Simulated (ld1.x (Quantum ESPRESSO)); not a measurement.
# A TM potential for astatine, from input to tests

Task: generate the file, and judge it by its errors in other configurations, its logarithmic derivatives, its ghosts and its cutoff.

Program: ld1.x (Quantum ESPRESSO) 7.5. Reference atom: PBE, scalar-relativistic, spherical and spin-unpolarised. All values are calculated.

## (1) Settings

The settings as typed:

```json
{
  "element": "astatine (At, Z = 85)",
  "type": "norm-conserving Troullier–Martins (Kleinman–Bylander form)",
  "frozen core": "[Xe] 4f14 5d10",
  "valence charge": "7",
  "reference configuration": "6s2 6p5",
  "partial waves": "6s (bound): rc 1.70 bohr; 6p (bound): rc 1.85 bohr",
  "local potential": "all-electron potential smoothed inside 1.85 bohr (lloc = -1)",
  "core correction": "Bessel-smoothed model core inside 1.70 bohr"
}
```

The outer shells as boxes (Hund's rule for the drawing; the calculation is spin-unpolarised):

```
[Xe] core
4f [↑↓][↑↓][↑↓][↑↓][↑↓][↑↓][↑↓]
5d [↑↓][↑↓][↑↓][↑↓][↑↓]
6s [↑↓]
6p [↑↓][↑↓][↑ ]
```

## (2) Generation

Contents of At.in:

```
 &input
   title='At', zed=85., rel=1, dft='PBE', iswitch=3,
   config='[Xe] 4f14 5d10 6s2 6p5',
   nld=2, rlderiv=2.00, eminld=-3.0, emaxld=5.0, deld=0.02
 /
 &inputp
   pseudotype=2, tm=.true., lloc=-1, rcloc=1.85,
   nlcc=.true., new_core_ps=.true., rcore=1.70,
   file_pseudopw='At.UPF', file_wfcaegen='ae.wfc', file_wfcncgen='nc.wfc', file_beta='beta', file_chi='chi'
 /
2
6S  1  0   2.00   0.00  1.70  1.70  0.0
6P  2  1   5.00   0.00  1.85  1.85  0.0
 &test
   configts(1)='6s2 6p5'
 /
```

On the command line:

```
$ ld1.x < At.in > At.out
```

The output, At.out (without the banner and most projector matrices):

```text
     Program LD1 v.7.5
     --------------------------- All-electron run ----------------------------

     At
     scalar relativistic calculation

     atomic number is 85.00
     dft =PBE   lsd =0 sic =0 latt =0  beta=0.20 tr2=1.0E-14
     Exchange-correlation= PBE
                           (   1   4   3   4   0   0   0)
     mesh =1285 r(mesh) = 100.21809 a.u. xmin = -7.00 dx = 0.01250
     1 Ry =  13.60569312 eV, c = 137.03599908

     n l     nl                  e(Ry)          e(Ha)          e(eV)
     1 0     1S 1( 2.00)     -7051.8143     -3525.9072    -95944.8215
     2 0     2S 1( 2.00)     -1278.3993      -639.1996    -17393.5081
     2 1     2P 1( 6.00)     -1086.8586      -543.4293    -14787.4641
     3 0     3S 1( 2.00)      -311.9139      -155.9569     -4243.8047
     3 1     3P 1( 6.00)      -257.5942      -128.7971     -3504.7476
     4 0     4S 1( 2.00)       -73.4660       -36.7330      -999.5559
     4 1     4P 1( 6.00)       -55.6838       -27.8419      -757.6169
     3 2     3D 1(10.00)      -204.8386      -102.4193     -2786.9709
     5 0     5S 1( 2.00)       -13.7093        -6.8546      -186.5245
     5 1     5P 1( 6.00)        -8.5867        -4.2934      -116.8281
     4 2     4D 1(10.00)       -35.9179       -17.9590      -488.6882
     4 3     4F 1(14.00)       -14.2949        -7.1475      -194.4923
     5 2     5D 1(10.00)        -2.9123        -1.4561       -39.6237
     6 0     6S 1( 2.00)        -1.4240        -0.7120       -19.3740
     6 1     6P 1( 5.00)        -0.4900        -0.2450        -6.6669

     final scf error:  7.9E-16 reached in  26 iterations

     Etot =  -45735.860677 Ry,  -22867.930338 Ha, -622268.085086 eV

     Ekin =   52288.473810 Ry,   26144.236905 Ha,  711420.928534 eV
     Encl = -114639.010833 Ry,  -57319.505417 Ha,-1559743.201324 eV
     Eh   =   17436.947746 Ry,    8718.473873 Ha,  237241.760040 eV
     Exc  =    -822.271400 Ry,    -411.135700 Ha,  -11187.572337 eV

     normalization and overlap integrals

     s(1S/1S) =  1.000000  <r> =   0.0153  <r2> =    0.0003  r(max) =   0.0093
     s(2S/2S) =  1.000000  <r> =   0.0643  <r2> =    0.0049  r(max) =   0.0541
     s(2P/2P) =  1.000000  <r> =   0.0588  <r2> =    0.0042  r(max) =   0.0454
     s(3S/3S) =  1.000000  <r> =   0.1659  <r2> =    0.0315  r(max) =   0.1526
     s(3P/3P) =  1.000000  <r> =   0.1685  <r2> =    0.0329  r(max) =   0.1545
     s(4S/4S) =  1.000000  <r> =   0.3632  <r2> =    0.1488  r(max) =   0.3438
     s(4P/4P) =  1.000000  <r> =   0.3884  <r2> =    0.1713  r(max) =   0.3614
     s(3D/3D) =  1.000000  <r> =   0.1528  <r2> =    0.0273  r(max) =   0.1265
     s(5S/5S) =  1.000000  <r> =   0.7885  <r2> =    0.6956  r(max) =   0.7370
     s(5P/5P) =  1.000000  <r> =   0.8950  <r2> =    0.9011  r(max) =   0.8248
     s(4D/4D) =  1.000000  <r> =   0.4064  <r2> =    0.1903  r(max) =   0.3706
     s(4F/4F) =  1.000000  <r> =   0.4177  <r2> =    0.2071  r(max) =   0.3270
     s(5D/5D) =  1.000000  <r> =   1.1226  <r2> =    1.4476  r(max) =   0.9703
     s(6S/6S) =  1.000000  <r> =   1.9533  <r2> =    4.3023  r(max) =   1.7029
     s(6P/6P) =  1.000000  <r> =   2.6349  <r2> =    7.9908  r(max) =   2.1866

     ------------------------ End of All-electron run ------------------------

     --------------------- Generating NC pseudopotential ---------------------

      Generating local potential from pseudized AE potential:
      Matching radius rcloc =   1.8500

      Local pseudo, rcloc= 1.836 Estimated cut-off energy=     7.47 Ry

      Computing core charge for nlcc:

       r > 1.70 : true rho core
      Core charge pseudized with two Bessel functions
      Integrated core pseudo-charge :  15.83

      Wfc   6S  rcut= 1.703  Using Troullier-Martins method

      Wfc   6P  rcut= 1.836  Using Troullier-Martins method

     ------------------- End of pseudopotential generation -------------------

     [... the all-electron block is printed once more ...]


     Computing logarithmic derivative in   1.99096
     Computing logarithmic derivative in   1.99096
     Computing the partial wave expansion
     R is outside the sphere for l=    0 j= 0.00
     R is outside the sphere for l=    1 j= 0.00

     ---------------------- Testing the pseudopotential ----------------------

     At
     scalar relativistic calculation

     atomic number is 85.00   valence charge is  7.00
     dft =PBE   lsd =0 sic =0 latt =0  beta=0.20 tr2=1.0E-14
     mesh =1285 r(mesh) = 100.21809 xmin = -7.00 dx = 0.01250

     n l     nl             e AE (Ry)        e PS (Ry)    De AE-PS (Ry)
     1 0     6S   1( 2.00)       -1.42396       -1.42397        0.00001
     2 1     6P   1( 5.00)       -0.49001       -0.49000       -0.00000

     eps = 2.8E-15  iter =  4

     Etot =  -45735.860677 Ry,  -22867.930338 Ha, -622268.085086 eV
     Etotps =   -49.666900 Ry,     -24.833450 Ha,    -675.752597 eV

     Ekin =       5.818914 Ry,       2.909457 Ha,      79.170352 eV
     Encl =     -46.246813 Ry,     -23.123406 Ha,    -629.219943 eV
     Ehrt =      18.113927 Ry,       9.056963 Ha,     246.452528 eV
     Ecxc =     -32.752814 Ry,     -16.376407 Ha,    -445.624736 eV
     (Ecc =     -27.125584 Ry,     -13.562792 Ha,    -369.062368 eV)
     Epseu=       5.399887 Ry,       2.699943 Ha,      73.469203 eV

     ---------------------- End of pseudopotential test ----------------------
```

Wall time 3.7 s (1 thread of Intel Xeon 6975P-C, shared host). This counts the later configuration tests of the new file too.

Partial waves on a coarse radial grid (AE all-electron, PS pseudo):

| r (bohr) | 6p AE | 6p PS |
| --- | --- | --- |
| 0.093 | -0.1087 | 0.0032 |
| 0.185 | -0.0128 | 0.0124 |
| 0.278 | 0.2049 | 0.0272 |
| 0.370 | 0.1515 | 0.0466 |
| 0.463 | -0.0401 | 0.0699 |
| 0.555 | -0.2157 | 0.0954 |
| 0.648 | -0.3152 | 0.1228 |
| 0.740 | -0.3305 | 0.1509 |
| 0.833 | -0.2798 | 0.1802 |
| 0.925 | -0.1870 | 0.2107 |
| 1.018 | -0.0709 | 0.2438 |
| 1.110 | 0.0508 | 0.2802 |
| 1.203 | 0.1705 | 0.3220 |
| 1.295 | 0.2795 | 0.3688 |
| 1.388 | 0.3767 | 0.4215 |
| 1.480 | 0.4589 | 0.4769 |
| 1.573 | 0.5277 | 0.5327 |
| 1.665 | 0.5825 | 0.5832 |
| 1.758 | 0.6255 | 0.6255 |
| 1.850 | 0.6570 | 0.6570 |
| 1.943 | 0.6790 | 0.6790 |
| 2.035 | 0.6924 | 0.6924 |
| 2.128 | 0.6986 | 0.6986 |
| 2.220 | 0.6987 | 0.6987 |
| 2.313 | 0.6935 | 0.6935 |
| 2.405 | 0.6842 | 0.6842 |

## (3) Transferability test

Contents of At.test.in:

```
 &input
   title='At', zed=85., rel=1, dft='PBE', iswitch=2,
   config='[Xe] 4f14 5d10 6s2 6p5'
 /
 &test
   file_pseudo='At.UPF', nconf=8,
   configts(1)='6s2 6p5',
   configts(2)='6s2 6p4',
   configts(3)='6s2 6p3',
   configts(4)='6s2 6p2',
   configts(5)='6s1 6p5',
   configts(6)='6s2 6p1',
   configts(7)='6s2 6p4.5',
   configts(8)='6s2 6p5.3'
 /
```

On the command line:

```
$ ld1.x < At.test.in > At.test.out
```

At.test.out, the pseudopotential blocks, each with the warnings that came before it:

```text
     ---------------------- Testing the pseudopotential ----------------------

     At
     scalar relativistic calculation

     atomic number is 85.00   valence charge is  7.00
     dft =PBE   lsd =0 sic =0 latt =0  beta=0.20 tr2=1.0E-14
     mesh =1285 r(mesh) = 100.21809 xmin = -7.00 dx = 0.01250

     n l     nl             e AE (Ry)        e PS (Ry)    De AE-PS (Ry)
     1 0     6S   1( 2.00)       -1.42396       -1.42397        0.00001
     2 1     6P   1( 5.00)       -0.49001       -0.49000       -0.00000

     eps = 2.1E-15  iter =  4

     Etot =  -45735.860677 Ry,  -22867.930338 Ha, -622268.085087 eV
     Etotps =   -49.666900 Ry,     -24.833450 Ha,    -675.752602 eV

     Ekin =       5.818913 Ry,       2.909456 Ha,      79.170344 eV
     Encl =     -46.246812 Ry,     -23.123406 Ha,    -629.219931 eV
     Ehrt =      18.113926 Ry,       9.056963 Ha,     246.452523 eV
     Ecxc =     -32.752814 Ry,     -16.376407 Ha,    -445.624734 eV
     (Ecc =     -27.125584 Ry,     -13.562792 Ha,    -369.062368 eV)
     Epseu=       5.399886 Ry,       2.699943 Ha,      73.469197 eV

     ---------------------- End of pseudopotential test ----------------------

     ---------------------- Testing the pseudopotential ----------------------

     At
     [...]
     n l     nl             e AE (Ry)        e PS (Ry)    De AE-PS (Ry)
     1 0     6S   1( 2.00)       -2.04817       -2.04740       -0.00077
     2 1     6P   1( 4.00)       -1.06332       -1.06294       -0.00039

     eps = 9.6E-15  iter = 10

     Etot =  -45735.090097 Ry,  -22867.545049 Ha, -622257.600817 eV
     Etotps =   -48.896173 Ry,     -24.448086 Ha,    -665.266318 eV
     dEtot_ae =       0.770580 Ry
     dEtot_ps =       0.770728 Ry,   Delta E=      -0.000148 Ry

     [...]
     ---------------------- End of pseudopotential test ----------------------

     ---------------------- Testing the pseudopotential ----------------------

     At
     [...]
     n l     nl             e AE (Ry)        e PS (Ry)    De AE-PS (Ry)
     1 0     6S   1( 2.00)       -2.73701       -2.73673       -0.00029
     2 1     6P   1( 3.00)       -1.69580       -1.69638        0.00058

     eps = 6.4E-15  iter =  8

     Etot =  -45733.715499 Ry,  -22866.857750 Ha, -622238.898457 eV
     Etotps =   -47.520986 Ry,     -23.760493 Ha,    -646.555952 eV
     dEtot_ae =       2.145178 Ry
     dEtot_ps =       2.145914 Ry,   Delta E=      -0.000736 Ry

     [...]
     ---------------------- End of pseudopotential test ----------------------

     ---------------------- Testing the pseudopotential ----------------------

     At
     [...]
     n l     nl             e AE (Ry)        e PS (Ry)    De AE-PS (Ry)
     1 0     6S   1( 2.00)       -3.47531       -3.47889        0.00358
     2 1     6P   1( 2.00)       -2.37418       -2.37983        0.00565  !

     eps = 3.3E-15  iter =  7

     Etot =  -45731.684975 Ry,  -22865.842487 Ha, -622211.271761 eV
     Etotps =   -45.486819 Ry,     -22.743410 Ha,    -618.879702 eV
     dEtot_ae =       4.175702 Ry
     dEtot_ps =       4.180081 Ry,   Delta E=      -0.004379 Ry

     [...]
     ---------------------- End of pseudopotential test ----------------------

     ---------------------- Testing the pseudopotential ----------------------

     At
     [...]
     n l     nl             e AE (Ry)        e PS (Ry)    De AE-PS (Ry)
     1 0     6S   1( 1.00)       -2.12156       -2.12044       -0.00113
     2 1     6P   1( 5.00)       -1.11603       -1.11476       -0.00126

     eps = 2.5E-16  iter =  9

     Etot =  -45734.094983 Ry,  -22867.047492 Ha, -622244.061601 eV
     Etotps =   -47.900874 Ry,     -23.950437 Ha,    -651.724594 eV
     dEtot_ae =       1.765694 Ry
     dEtot_ps =       1.766026 Ry,   Delta E=      -0.000332 Ry

     [...]
     ---------------------- End of pseudopotential test ----------------------

     Warning: n=1, l=0 expected 0 nodes, found 1
     ---------------------- Testing the pseudopotential ----------------------

     At
     [...]
     n l     nl             e AE (Ry)        e PS (Ry)    De AE-PS (Ry)
     1 0     6S   1( 2.00)       -4.25365       -4.26886        0.01521  !
     2 1     6P   1( 1.00)       -3.09022       -3.11089        0.02067  !

     eps = 6.3E-17  iter =  9

     Etot =  -45728.957083 Ry,  -22864.478541 Ha, -622174.156905 eV
     Etotps =   -42.745573 Ry,     -21.372786 Ha,    -581.583143 eV
     dEtot_ae =       6.903594 Ry
     dEtot_ps =       6.921328 Ry,   Delta E=      -0.017734 Ry

     [...]
     ---------------------- End of pseudopotential test ----------------------

     ---------------------- Testing the pseudopotential ----------------------

     At
     [...]
     n l     nl             e AE (Ry)        e PS (Ry)    De AE-PS (Ry)
     1 0     6S   1( 2.00)       -1.72665       -1.72621       -0.00045
     2 1     6P   1( 4.50)       -0.76812       -0.76786       -0.00025

     eps = 4.0E-15  iter = 12

     Etot =  -45735.547077 Ry,  -22867.773539 Ha, -622263.818344 eV
     Etotps =   -49.353212 Ry,     -24.676606 Ha,    -671.484653 eV
     dEtot_ae =       0.313600 Ry
     dEtot_ps =       0.313688 Ry,   Delta E=      -0.000089 Ry

     [...]
     ---------------------- End of pseudopotential test ----------------------

     ---------------------- Testing the pseudopotential ----------------------

     At
     [...]
     n l     nl             e AE (Ry)        e PS (Ry)    De AE-PS (Ry)
     1 0     6S   1( 2.00)       -1.25310       -1.25339        0.00029
     2 1     6P   1( 5.30)       -0.33280       -0.33294        0.00014

     eps = 8.4E-15  iter = 21

     Etot =  -45735.983842 Ry,  -22867.991921 Ha, -622269.760838 eV
     Etotps =   -49.790143 Ry,     -24.895071 Ha,    -677.429401 eV
     dEtot_ae =      -0.123165 Ry
     dEtot_ps =      -0.123242 Ry,   Delta E=       0.000077 Ry

     [...]
     ---------------------- End of pseudopotential test ----------------------
```

The tests as a table, with energies relative to 6s2 6p5. A star marks tests that logged a warning. The frozen-core shift comes from a second all-electron run, not shown, with the core orbitals held at their reference shape; it is that run's ΔE less the relaxed one.

```tsv
valence configuration	charge	ΔE all-electron (eV)	error AE − PS (meV)	frozen-core shift (meV)
6s2 6p4	+1	10.484	-2.0	+11
6s2 6p3	+2	29.187	-10	+57
6s2 6p2	+3	56.813	-60	+180
6s1 6p5	+1	24.023	-4.5	+52
6s2 6p1 *	+4	93.928	-241	+439
6s2 6p4.5	+0.5	4.267	-1.2	+3.0
6s2 6p5.3	-0.3	-1.676	+1.0	-0.4
```

## (4) Scattering by logarithmic derivatives

Taken from the files of the generation run. The phase is arctan(r·u′/u) with u = r·R, unwrapped, with energies in Ry. A pole is an energy at which the radial function vanishes at the test radius. The pseudo phase is shifted by a multiple of π to meet the all-electron one at the reference energy. Levels narrower than the energy grid can be missing from the poles. The last column is the largest difference on the grid between −1 and +1 Ry.

| channel | radius (bohr) | reference (Ry) | poles AE | poles PS | window around the reference with phases within 0.05 rad (Ry) | largest difference near zero (rad) |
| --- | --- | --- | --- | --- | --- | --- |
| s | 1.99 | -1.42 | 2.11 | -2.73, 2.14 | above -2.3 | 0.004 |
| p | 1.99 | -0.49 | none | 1.29 | below 0.1 | 0.208 |

Phases (rad) along the scan:

```csv
E (Ry),p AE,p PS,s AE,s PS
-3.00,1.201,1.184,0.910,3.934
-2.52,1.151,1.134,0.655,0.767
-2.04,1.081,1.065,0.164,0.186
-1.56,0.977,0.963,-0.506,-0.505
-1.08,0.808,0.800,-0.964,-0.963
-0.60,0.516,0.515,-1.202,-1.198
-0.12,0.027,0.013,-1.334,-1.330
0.36,-0.534,-0.626,-1.418,-1.414
0.84,-0.920,-1.127,-1.475,-1.472
1.32,-1.140,-1.615,-1.518,-1.515
1.80,-1.271,-3.320,-1.552,-1.550
2.28,-1.357,-4.169,-1.581,-1.579
2.76,-1.417,-4.370,-1.605,-1.605
3.24,-1.462,-4.469,-1.628,-1.629
3.72,-1.497,-4.533,-1.650,-1.653
4.20,-1.526,-4.578,-1.671,-1.677
4.68,-1.551,-4.613,-1.693,-1.703
```

## (5) Plane-wave convergence, by spherical Bessel functions

This step uses the generator's waves and projectors in a separate script. Basis: spherical Bessel functions vanishing at 20 bohr, q² up to the cutoff; potential fixed at the reference.

All-electron valence levels (Ry): 6s -1.4240, 6p -0.4900. The lowest levels of each channel (Ry) by cutoff; the last column sums, over occupied levels, occupation times the distance from the level at 400 Ry. A positive value at high cutoff is not a bound level.

| cutoff (Ry) | s #1 | s #2 | p #1 | d #1 | f #1 | Σ f·Δε (mRy) |
| --- | --- | --- | --- | --- | --- | --- |
| 8 | -1.3677 | -0.0624 | -0.4718 | -0.2391 | 0.1138 | 215.2 |
| 12 | -1.4083 | -0.1466 | -0.4824 | -0.4598 | 0.1138 | 80.6 |
| 18 | -1.6509 | -1.3571 | -0.4854 | -0.6392 | 0.1138 | 168.2 |
| 21 | -2.0441 | -1.4017 | -0.4857 | -0.6772 | 0.1138 | 77.7 |
| 30 | -2.6038 | -1.4219 | -0.4897 | -0.7194 | 0.1138 | 17.3 |
| 35 | -2.7111 | -1.4247 | -0.4906 | -0.7266 | 0.1138 | 7.2 |
| 40 | -2.7429 | -1.4252 | -0.4907 | -0.7290 | 0.1138 | 5.9 |
| 50 | -2.7488 | -1.4253 | -0.4909 | -0.7299 | 0.1138 | 4.1 |
| 55 | -2.7488 | -1.4256 | -0.4912 | -0.7300 | 0.1138 | 2.5 |
| 70 | -2.7490 | -1.4259 | -0.4914 | -0.7300 | 0.1138 | 0.7 |
| 90 | -2.7491 | -1.4260 | -0.4914 | -0.7300 | 0.1138 | 0.3 |
| 400 | -2.7493 | -1.4260 | -0.4915 | -0.7300 | 0.1138 | 0.0 |

The sum stays within 10 mRy from 35 Ry and within 1 mRy from 70 Ry. The sum leaves out empty levels, which can need more. Ghost test: ghost states, bound below the all-electron valence or empty levels of the same l: s at -37.4 eV, d at -9.9 eV.

## (6) Results

```
                                                quantity                                               value
               cutoffs for 10 and 1 mRy, occupied levels                                     35 Ry and 70 Ry
                                            bound ghosts                       s at -37.41 eV, d at -9.93 eV
                            largest test error (AE − PS)  -241 meV, for 6s2 6p1 (this test logged a warning)
largest phase difference near zero energy, channels read                                           0.208 rad
```

A bound ghost (s, d) makes it unfit for use: electrons can fall into a state that the atom doesn't have. The worst unpolarised test, 6s2 6p1, is off by 241 meV on 93.9 eV; by total energies transferability rates as fair for so large an energy. That test lies far up in energy; among those under 40 eV, nearer to bonding, the largest error is 10 meV. The potential is soft on the atom at that tolerance: the looser tolerance needs 35 Ry. Of the channels read, p scatters worst near zero energy, by up to 0.21 rad. The pseudo curves have a pole with no partner nearby in the atom's: p at 1.29 Ry. At positive energy that is a spurious or a displaced resonance.
